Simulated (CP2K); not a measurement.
**CH4AlBO (SMILES [BH]1O[CH2][AlH]1): a chain of runs**

Wanted: a geometry optimisation (singlet CH4AlBO, PM3), then energy and gradient (doublet CH4AlBO−, PM3), then a geometry optimisation (doublet CH4AlBO−, PM3) of CH4AlBO. 

The results are computed with CP2K 2026.2.

6 further runs of the same task are left out: 6 set aside as unsound or not needed.

## 1. The structure to begin with

CH4AlBO has 8 atoms, charge 0, and is taken as a singlet. As SMILES, `[BH]1O[CH2][AlH]1`. Geometry: relaxed at PBE0-D4/def2-TZVP. The run starts from this shape.

Bond lengths: B1–O2 1.353 Å, O2–C3 1.471 Å, B1–Al4 2.125 Å, C3–Al4 2.000 Å, B1–H5 1.197 Å, C3–H6 1.094 Å, C3–H7 1.093 Å, Al4–H8 1.595 Å. Some angles: B1–O2–C3 113.3°, O2–B1–Al4 87.6°, O2–C3–Al4 89.4°, B1–Al4–C3 69.7°, O2–B1–H5 119.0°, Al4–B1–H5 153.4°, O2–C3–H6 107.9°, O2–C3–H7 107.9°, Al4–C3–H6 120.6°, Al4–C3–H7 120.6°.

## 2. A geometry optimisation at PM3 (run 1)

Contents of molecule.pdb:

```
HETATM    1 B    MOL A   1      -1.072   0.609  -0.752  1.00  0.00           B
HETATM    2 O    MOL A   1       0.094   1.140  -0.317  1.00  0.00           O
HETATM    3 C    MOL A   1       0.936   0.178   0.411  1.00  0.00           C
HETATM    4 Al   MOL A   1      -0.459  -1.227   0.125  1.00  0.00          AL
HETATM    5 H    MOL A   1      -1.836   1.304  -1.358  1.00  0.00           H
HETATM    6 H    MOL A   1       1.122   0.583   1.410  1.00  0.00           H
HETATM    7 H    MOL A   1       1.899   0.119  -0.103  1.00  0.00           H
HETATM    8 H    MOL A   1      -0.592  -2.764   0.528  1.00  0.00           H
END
```

Contents of gas.inp:

```
&GLOBAL
  PROJECT_NAME gas
  RUN_TYPE GEO_OPT
  PRINT_LEVEL LOW
&END GLOBAL

&FORCE_EVAL
  METHOD QS
  &DFT
    &QS
      METHOD PM3
      EPS_DEFAULT 1.0E-10
      &SE
        &COULOMB
          CUTOFF [angstrom] 50
          RC_RANGE [angstrom] 0
        &END COULOMB
        &EXCHANGE
          CUTOFF [angstrom] 50
          RC_RANGE [angstrom] 0
        &END EXCHANGE
      &END SE
    &END QS
    &POISSON
      PERIODIC NONE
      POISSON_SOLVER ANALYTIC
    &END POISSON
    &SCF
      SCF_GUESS ATOMIC
      EPS_SCF 1.0E-07
      MAX_SCF 100
      ADDED_MOS 2
      &DIAGONALIZATION
        ALGORITHM STANDARD
      &END DIAGONALIZATION
      &MIXING
        METHOD DIRECT_P_MIXING
        ALPHA 0.4
      &END MIXING
    &END SCF
    &PRINT
      &MOMENTS
        PERIODIC F
        REFERENCE COM
        MAX_MOMENT 1
      &END MOMENTS
      &MULLIKEN OFF
      &END MULLIKEN
      &HIRSHFELD OFF
      &END HIRSHFELD
    &END PRINT
  &END DFT
  &SUBSYS
    &CELL
      ABC 15.7 16.1 14.8
      PERIODIC NONE
    &END CELL
    &TOPOLOGY
      COORD_FILE_NAME molecule.pdb
      COORD_FILE_FORMAT PDB
      CONN_FILE_FORMAT OFF
      &CENTER_COORDINATES
      &END CENTER_COORDINATES
    &END TOPOLOGY
  &END SUBSYS
&END FORCE_EVAL

&MOTION
  &GEO_OPT
    OPTIMIZER BFGS
    MAX_ITER 100
    MAX_FORCE 4.5E-04
    RMS_FORCE 3.0E-04
  &END GEO_OPT
  &PRINT
    &TRAJECTORY
      &EACH
        GEO_OPT 1
      &END EACH
    &END TRAJECTORY
    &FORCES ON
      &EACH
        GEO_OPT 1
      &END EACH
    &END FORCES
    &RESTART OFF
    &END RESTART
    &RESTART_HISTORY OFF
    &END RESTART_HISTORY
  &END PRINT
&END MOTION
```

On the command line:

```
OMP_NUM_THREADS=1 cp2k.psmp gas.inp > gas.out
```

Output:

```text
CP2K| version string:                                       CP2K version 2026.2
 CP2K| Input file name                                                   gas.inp

 GLOBAL| Basis set file name                                           BASIS_SET
 GLOBAL| Potential file name                                           POTENTIAL
 GLOBAL| Coordinate file name                                       molecule.pdb
 GLOBAL| Method name                                                        CP2K
 GLOBAL| Project name                                                        gas
 GLOBAL| Run type                                                        GEO_OPT
 GLOBAL| FFT library                                                       FFTW3
 GLOBAL| Diagonalization library                                       ScaLAPACK
 GLOBAL| Global print level                                                  LOW
 GLOBAL| Total number of message passing processes                             1
 GLOBAL| Number of threads for this process                                    1
 GLOBAL| CPU model name                                                  UNKNOWN

                                   2008 - 2015

 SEMIEMPIRICAL|                             Coulomb Integral cutoff/taper values
 SEMIEMPIRICAL| Cutoff [a.u.]                                             94.486
 SEMIEMPIRICAL| Taper  [a.u.]                                             94.486
 SEMIEMPIRICAL| Range  [a.u.]                                              0.000

 SEMIEMPIRICAL|                            Exchange Integral cutoff/taper values
 SEMIEMPIRICAL| Cutoff [a.u.]                                             94.486
 SEMIEMPIRICAL| Taper  [a.u.]                                             94.486
 SEMIEMPIRICAL| Range  [a.u.]                                              0.000

 TOTAL NUMBERS AND MAXIMUM NUMBERS

  Total number of            - Atomic kinds:                                   5
                             - Atoms:                                          8
                             - Shell sets:                                    12
                             - Shells:                                        12
                             - Primitive Cartesian functions:                 72
                             - Cartesian basis functions:                     20
                             - Spherical basis functions:                     20

  Maximum angular momentum of the orbital basis functions:                     1

 SCF PARAMETERS         Density guess:                                    ATOMIC
                        --------------------------------------------------------
                        max_scf:                                             100
                        max_scf_history:                                       0
                        max_diis:                                              4
                        --------------------------------------------------------
                        eps_scf:                                        1.00E-07
                        eps_scf_history:                                0.00E+00
                        eps_diis:                                       1.00E-01
                        eps_eigval:                                     1.00E-05
                        --------------------------------------------------------
                        level_shift [a.u.]:                             0.000000
                        added MOs                                         2    0
                        --------------------------------------------------------
                        Mixing method:                           DIRECT_P_MIXING
                        --------------------------------------------------------
                        No outer SCF

 BFGS| Use rational function optimization for step estimation:                NO
 BFGS| Use model Hessian for initial guess:                                  YES
 BFGS| Restart Hessian:                                                       NO
 BFGS| Trust radius:                                                       0.472

 *******************************************************************************
 ***                     STARTING GEOMETRY OPTIMIZATION                      ***
 ***                                   BFGS                                  ***
 *******************************************************************************

 Extrapolation method: initial_guess

 Number of electrons:                                                         20
 Number of occupied orbitals:                                                 10
 Number of molecular orbitals:                                                12

 Number of orbital functions:                                                 20
 Number of independent orbital functions:                                     20

 SCF WAVEFUNCTION OPTIMIZATION

  Step     Update method      Time    Convergence         Total energy    Change
[... 38 lines left out ...]
  Total energy [eV]:                                         -579.22187773985445
[... 7 lines left out ...]
 SE_DIPOLE| Derivative [a.u.]       0.00000000       0.00000000       0.00000000
[... 62 lines left out ...]
  Heat of formation [kcal/mol]:                                15.68556100341412
[... 11 lines left out ...]
 OPT| Total energy [hartree]                                      -21.2970415744
[... 17 lines left out ...]
 OPT| Convergence limit for maximum gradient                        0.0004500000
[... 48 lines left out ...]
  *** SCF run converged in    22 steps ***
[... 13 lines left out ...]
 SE_DIPOLE| Moment [Debye]         -0.18708107       0.37590851      -0.21233236
[... 21 lines left out ...]
 OPT| Convergence limit for RMS step size                           0.0015000000
[... 8 lines left out ...]
 OPT| RMS gradient is converged                                               NO
[... 58 lines left out ...]
 SE_DIPOLE| Dipole type                                             non-periodic
[... 19 lines left out ...]
 OPT| Convergence limit for maximum step size                       0.0030000000
[... 8 lines left out ...]
 OPT| Maximum gradient is converged                                           NO
[... 54 lines left out ...]
  Total energy [eV]:                                         -579.65497450333942
[... 7 lines left out ...]
 SE_DIPOLE| Derivative [a.u.]       0.00000000       0.00000000       0.00000000
[... 21 lines left out ...]
 OPT| RMS step size is converged                                              NO
[... 26 lines left out ...]
  Step     Update method      Time    Convergence         Total energy    Change
[... 51 lines left out ...]
 SE_DIPOLE| Moment [a.u.]          -0.11100075       0.25026389      -0.13403941
[... 19 lines left out ...]
 OPT| Maximum step size is converged                                          NO
[... 10 lines left out ...]
 OPT| Convergence limit for RMS gradient                            0.0003000000
[... 53 lines left out ...]
  Heat of formation [kcal/mol]:                                12.02118331646762
[... 11 lines left out ...]
 OPT| Total energy [hartree]                                      -21.3028811320
[... 17 lines left out ...]
 OPT| Convergence limit for maximum gradient                        0.0004500000
[... 48 lines left out ...]
  *** SCF run converged in    22 steps ***
[... 13 lines left out ...]
 SE_DIPOLE| Moment [Debye]         -0.33797897       0.68949600      -0.38575716
[... 21 lines left out ...]
 OPT| Convergence limit for RMS step size                           0.0015000000
[... 8 lines left out ...]
 OPT| RMS gradient is converged                                               NO
[... 52 lines left out ...]
 SE_DIPOLE| Dipole type                                             non-periodic
[... 19 lines left out ...]
 OPT| Convergence limit for maximum step size                       0.0030000000
[... 8 lines left out ...]
 OPT| Maximum gradient is converged                                           NO
[... 52 lines left out ...]
  Total energy [eV]:                                         -579.68403544802391
[... 7 lines left out ...]
 SE_DIPOLE| Derivative [a.u.]       0.00000000       0.00000000       0.00000000
[... 21 lines left out ...]
 OPT| RMS step size is converged                                              NO
[... 26 lines left out ...]
  Step     Update method      Time    Convergence         Total energy    Change
[... 33 lines left out ...]
 SE_DIPOLE| Moment [a.u.]          -0.14375437       0.25918320      -0.15362692
[... 19 lines left out ...]
 OPT| Maximum step size is converged                                          NO
[... 10 lines left out ...]
 OPT| Convergence limit for RMS gradient                            0.0003000000
[... 55 lines left out ...]
  Heat of formation [kcal/mol]:                                11.94356918734375
[... 11 lines left out ...]
 OPT| Total energy [hartree]                                      -21.3030048180
[... 8 lines left out ...]
 OPT| Maximum step size                                             0.0027495502
 OPT| Convergence limit for maximum step size                       0.0030000000
 OPT| Maximum step size is converged                                         YES
 OPT|
 OPT| RMS step size                                                 0.0013851987
 OPT| Convergence limit for RMS step size                           0.0015000000
 OPT| RMS step size is converged                                             YES
 OPT|
 OPT| Maximum gradient                                              0.0002961907
 OPT| Convergence limit for maximum gradient                        0.0004500000
 OPT| Maximum gradient is converged                                          YES
 OPT|
 OPT| RMS gradient                                                  0.0000875530
 OPT| Convergence limit for RMS gradient                            0.0003000000
 OPT| RMS gradient is converged                                              YES
 OPT| **************************************************************************
 OPT| Estimated peak process memory after this step [MiB]                    138

 *******************************************************************************
 ***                    GEOMETRY OPTIMIZATION COMPLETED                      ***
 *******************************************************************************

 write_final_structure: Optimization converged, writing XYZ file gladly:
  gas-FINAL-1_11.xyz

 write_final_structure: Optimization converged, writing CIF file gladly:
  gas-FINAL-1_11.cif

 write_final_structure: Done!

                    Reevaluating energy at the minimum

 Extrapolation method: ASPC

 Number of electrons:                                                         20
 Number of occupied orbitals:                                                 10
 Number of molecular orbitals:                                                12

 Number of orbital functions:                                                 20
 Number of independent orbital functions:                                     20

 SCF WAVEFUNCTION OPTIMIZATION

  Step     Update method      Time    Convergence         Total energy    Change
  ------------------------------------------------------------------------------
     1 P_Mix/Diag. 0.40E+00    0.0     0.00048718       -21.3030038875 -2.13E+01
     2 P_Mix/Diag. 0.40E+00    0.0     0.00038184       -21.3030041235 -2.36E-07
     3 DIIS/Diag.  0.36E-04    0.0     0.00055689       -21.3030043116 -1.88E-07
     4 DIIS/Diag.  0.25E-04    0.0     0.00005456       -21.3030048044 -4.93E-07
     5 DIIS/Diag.  0.35E-04    0.0     0.00003499       -21.3030047913  1.31E-08
     6 DIIS/Diag.  0.28E-04    0.0     0.00014900       -21.3030048001 -8.89E-09
     7 DIIS/Diag.  0.26E-05    0.0     0.00001556       -21.3030048178 -1.77E-08
     8 DIIS/Diag.  0.14E-05    0.0     0.00000862       -21.3030048179 -1.37E-10
     9 DIIS/Diag.  0.73E-06    0.0     0.00000252       -21.3030048180 -2.94E-11
    10 DIIS/Diag.  0.54E-06    0.0     0.00000313       -21.3030048180 -5.66E-12
    11 DIIS/Diag.  0.27E-06    0.0     0.00000099       -21.3030048180 -5.78E-12
    12 DIIS/Diag.  0.22E-06    0.0     0.00000149       -21.3030048180 -4.69E-13
    13 DIIS/Diag.  0.16E-06    0.0     0.00000079       -21.3030048180 -1.29E-12
    14 DIIS/Diag.  0.13E-06    0.0     0.00000081       -21.3030048180 -4.73E-13
    15 DIIS/Diag.  0.16E-06    0.0     0.00000042       -21.3030048180  3.98E-13
    16 DIIS/Diag.  0.14E-06    0.0     0.00000044       -21.3030048180 -3.13E-13
    17 DIIS/Diag.  0.12E-06    0.0     0.00000022       -21.3030048180 -1.99E-13
    18 DIIS/Diag.  0.11E-06    0.0     0.00000010       -21.3030048180 -7.82E-14
    19 DIIS/Diag.  0.11E-06    0.0     0.00000024       -21.3030048180 -5.33E-14
    20 DIIS/Diag.  0.98E-07    0.0     0.00000020       -21.3030048180 -8.53E-14
    21 DIIS/Diag.  0.90E-07    0.0     0.00000015       -21.3030048180 -7.11E-14
    22 DIIS/Diag.  0.84E-07    0.0     0.00000014       -21.3030048180 -5.33E-14
    23 DIIS/Diag.  0.79E-07    0.0     0.00000015       -21.3030048180  0.00E+00
    24 DIIS/Diag.  0.73E-07    0.0     0.00000013       -21.3030048180 -7.82E-14
    25 DIIS/Diag.  0.68E-07    0.0     0.00000012       -21.3030048180 -3.20E-14
    26 DIIS/Diag.  0.63E-07    0.0     0.00000011       -21.3030048180 -3.55E-15
    27 DIIS/Diag.  0.59E-07    0.0     0.00000010       -21.3030048180 -4.97E-14
    28 DIIS/Diag.  0.54E-07    0.0     0.00000009       -21.3030048180 -2.49E-14

  *** SCF run converged in    28 steps ***

  Core-core repulsion energy [eV]:                           1010.97572006321548
  Core Hamiltonian energy [eV]:                              -901.12361893132334
  Two-electron integral energy [eV]:                        -1379.07268506406604
  Electronic energy [eV]:                                   -1590.65996146335647

  Total energy [eV]:                                         -579.68424140014088

  Atomic reference energy [eV]:                               580.20216353833405
  Heat of formation [kcal/mol]:                                11.94356918729025

 SE_DIPOLE| Dipole type                                             non-periodic
 SE_DIPOLE| Moment [a.u.]          -0.14390026       0.25869550      -0.15354199
 SE_DIPOLE| Moment [Debye]         -0.36575793       0.65753831      -0.39026478
 SE_DIPOLE| Derivative [a.u.]       0.00000000       0.00000000       0.00000000

 ENERGY| Total FORCE_EVAL ( QS ) energy [hartree]            -21.303004817980696

 MEMORY| Estimated peak process memory [MiB]                                 139

 -------------------------------------------------------------------------------
 -                                                                             -
 -                                T I M I N G                                  -
 -                                                                             -
 -------------------------------------------------------------------------------
 SUBROUTINE                       CALLS  ASD         SELF TIME        TOTAL TIME
                                MAXIMUM       AVERAGE  MAXIMUM  AVERAGE  MAXIMUM
 CP2K                                 1  1.0    0.002    0.002    0.439    0.439
 cp_geo_opt                           1  2.0    0.000    0.000    0.432    0.432
 geoopt_bfgs                          1  3.0    0.002    0.002    0.432    0.432
 cp_eval_at                          13  4.0    0.001    0.001    0.422    0.422
 qs_energies                         13  5.9    0.000    0.000    0.405    0.405
 qs_forces                           12  5.0    0.001    0.001    0.384    0.384
 scf_env_do_scf                      13  6.9    0.000    0.000    0.382    0.382
 scf_env_do_scf_inner_loop          308  7.9    0.011    0.011    0.382    0.382
 qs_scf_new_mos                     308  8.9    0.002    0.002    0.269    0.269
 calculate_dm_sparse                320  9.9    0.001    0.001    0.176    0.176
 cp_dbcsr_plus_fm_fm_t              320 10.9    0.002    0.002    0.175    0.175
 dbcsr_multiply_generic             320 11.9    0.008    0.008    0.132    0.132
 rebuild_ks_matrix                  320  9.8    0.000    0.000    0.082    0.082
 qs_ks_update_qs_env                308  8.9    0.001    0.001    0.082    0.082
 build_se_fock_matrix               320 10.8    0.002    0.002    0.082    0.082
 -------------------------------------------------------------------------------

 -------------------------------------------------------------------------------
```

It took 0.68 s on 1 thread of Arm Neoverse V1, shared host.

Step by step:

```
step  energy from the first frame kept (eV)  largest force (eV/Å)
   1                                 0.0000                1.4833
   2                                -0.0920                0.5473
   3                                -0.1140                0.2414
   4                                -0.1330                0.2426
   5                                -0.1528                0.2889
   6                                -0.1589                0.1420
   7                                -0.1611                0.0935
   8                                -0.1617                0.0413
   9                                -0.1621                0.0400
  10                                -0.1622                0.0266
  11                                -0.1623                0.0158
  12                                -0.1623                0.0158
```

After the run. Bond lengths: B1–O2 1.360 Å, O2–C3 1.427 Å, B1–Al4 1.940 Å, C3–Al4 1.892 Å, B1–H5 1.182 Å, C3–H6 1.095 Å, C3–H7 1.095 Å, Al4–H8 1.517 Å. Some angles: B1–O2–C3 101.0°, O2–B1–Al4 95.5°, O2–C3–Al4 95.3°, B1–Al4–C3 68.2°, O2–B1–H5 126.2°, Al4–B1–H5 138.3°, O2–C3–H6 108.9°, O2–C3–H7 108.9°, Al4–C3–H6 116.9°, Al4–C3–H7 116.9°.

(Part 1 of 3 ends here.)
